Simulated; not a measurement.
**GeHSCl2F (SMILES [F][Ge]([SH])([Cl])[Cl]) at B3LYP/cc-pVDZ**

What is the vertical singlet–triplet gap of GeHSCl2F at B3LYP/cc-pVDZ? 

Program for the calculation: unnamed code.

72 further runs of the same task are left out: 72 set aside as unsound or not needed. Runs told in other sessions of the task aren't counted.

**1. Starting point**

GeHSCl2F has 6 atoms, charge 0, and is taken as a singlet. SMILES: `[F][Ge]([SH])([Cl])[Cl]`. The coordinates come from a PBE0-D4/def2-TZVP relaxation. This is one conformer, not always the lowest.

Bond lengths: F1–Ge2 1.720 Å, Ge2–S3 2.181 Å, Ge2–Cl4 2.115 Å, Ge2–Cl5 2.121 Å, S3–H6 1.346 Å. Angles: F1–Ge2–S3 111.1°, F1–Ge2–Cl4 107.1°, F1–Ge2–Cl5 104.8°, S3–Ge2–Cl4 109.1°, S3–Ge2–Cl5 113.6°, Cl4–Ge2–Cl5 110.9°, Ge2–S3–H6 92.1°.

**2. A single-point energy at B3LYP/cc-pVDZ**

job.yaml

```yaml
crystal:
  periodic: [false, false, false]
  atoms:
    - {symbol: F, position_ang: [1.026900, -1.407000, -0.691200]}
    - {symbol: Ge, position_ang: [-0.148100, -0.195600, -0.359900]}
    - {symbol: S, position_ang: [-0.244400, 0.240000, 1.774800]}
    - {symbol: Cl, position_ang: [-2.016500, -0.953000, -0.997700]}
    - {symbol: Cl, position_ang: [0.438900, 1.465300, -1.540500]}
    - {symbol: H, position_ang: [0.985300, 0.786300, 1.768500]}
basis:
  gaussian:
    orbitals: cc-pVDZ
hamiltonian:
  xc: {name: B3LYP}
accuracy: high
output: {orbitals: {seedname: orbitals}}
```

The run is started by

```
$ dft run job.yaml --threads 1 --pin off --max-ram 2610MiB --events-out events.jsonl --progress --plain --runs-dir runs
```

The program printed:

```text
Warning: RAYON_NUM_THREADS=1 ignored (pool sized by the plan → 1); use --threads N
Functional definition: B3LYP
  name "B3LYP"
  parameter a0 = 0.2
  parameter ax = 0.72
  parameter ac = 0.81
  exchange = (1 - a0 - ax)*slater_x + ax*b88_x + a0*exact_x
  correlation = (1 - ac)*vwn_rpa_c + ac*lyp_c
2231 factors; integrals over basis functions are off by at most 4.4e-9 eV
mean field evaluation 1: about -95135.2255 eV, gradient 3.7e1 eV
mean field evaluation 2: about -95130.2392 eV, gradient 6.8e1 eV
mean field evaluation 4: about -95137.8015 eV, gradient 2.0e0 eV
mean field evaluation 8: about -95137.9256 eV, gradient 2.0e-1 eV
mean field evaluation 16: about -95137.9257 eV, gradient 3.5e-5 eV
mean field -95137.92573045 eV, -3496.2542837919 hartree, gradient 9.2e-8 eV, S^2 0.000000; 0 other end points of the search recorded, 0 dependent functions left out
reference -95137.92577039 eV, -3496.2542852596 hartree; 46, 46 occupied and 54, 54 virtual orbitals, 2231 factors
Total energy: -95137.92577039 eV, -3496.2542852596 hartree
```

It took 17 s on 1 thread of Arm Neoverse V2, shared host; peak memory 0.46 GiB.

**3. The triplet, same level**

in.yaml

```yaml
crystal:
  periodic: [false, false, false]
  atoms:
    - symbol: F
      position_ang: [1.026900, -1.407000, -0.691200]
    - symbol: Ge
      position_ang: [-0.148100, -0.195600, -0.359900]
    - symbol: S
      position_ang: [-0.244400, 0.240000, 1.774800]
    - symbol: Cl
      position_ang: [-2.016500, -0.953000, -0.997700]
    - symbol: Cl
      position_ang: [0.438900, 1.465300, -1.540500]
    - symbol: H
      position_ang: [0.985300, 0.786300, 1.768500]
basis:
  gaussian:
    orbitals: cc-pVDZ
output: {orbitals: {seedname: orbitals}}
magnetization:
  spin_polarized: true
  initial_magnetization: 2
accuracy: high
hamiltonian:
  xc: {name: B3LYP}
```

The run is started by

```
$ dft run in.yaml --threads 1 --pin off --max-ram 2610MiB --events-out events.jsonl --progress --plain --runs-dir runs
```

The program printed, shortened:

```text
Warning: RAYON_NUM_THREADS=1 ignored (pool sized by the plan → 1); use --threads N
[... 7 set-up lines as earlier in the session ...]
2231 factors; integrals over basis functions are off by at most 4.4e-9 eV
mean field evaluation 1: about -95129.4746 eV, gradient 2.8e1 eV
mean field evaluation 2: about -95099.8334 eV, gradient 8.5e1 eV
mean field evaluation 4: about -95132.5872 eV, gradient 4.9e0 eV
mean field evaluation 8: about -95132.8798 eV, gradient 8.5e-1 eV
mean field evaluation 16: about -95132.8858 eV, gradient 8.6e-3 eV
mean field evaluation 32: about -95132.8858 eV, gradient 5.0e-6 eV
mean field evaluation 64: about -95132.6415 eV, gradient 1.3e0 eV
mean field -95132.88577150 eV, -3496.0690687168 hartree, gradient 5.0e-8 eV, S^2 2.004957; 9 other end points of the search recorded, 0 dependent functions left out
reference -95132.88581186 eV, -3496.0690701999 hartree; 47, 45 occupied and 53, 55 virtual orbitals, 2231 factors
Total energy: -95132.88581186 eV, -3496.0690701999 hartree
```

It took 69 s on 1 thread of Arm Neoverse V2, shared host; peak memory 0.8 GiB.

**4. Outcome**

Level: B3LYP/cc-pVDZ.

```
                                        quantity           value
                           singlet: total energy  -3496.25429 Eh
                            singlet: HOMO energy        -8.15 eV
                            singlet: LUMO energy        -1.96 eV
                          singlet: HOMO–LUMO gap         6.19 eV
                           triplet: total energy  -3496.06907 Eh
     triplet: HOMO energy (highest over α and β)        -3.37 eV
                                   triplet: ⟨S²⟩           2.005
vertical energy of the triplet above the singlet        5.040 eV
```

At this shape the triplet lies 5.04 eV (116 kcal/mol) above the singlet.
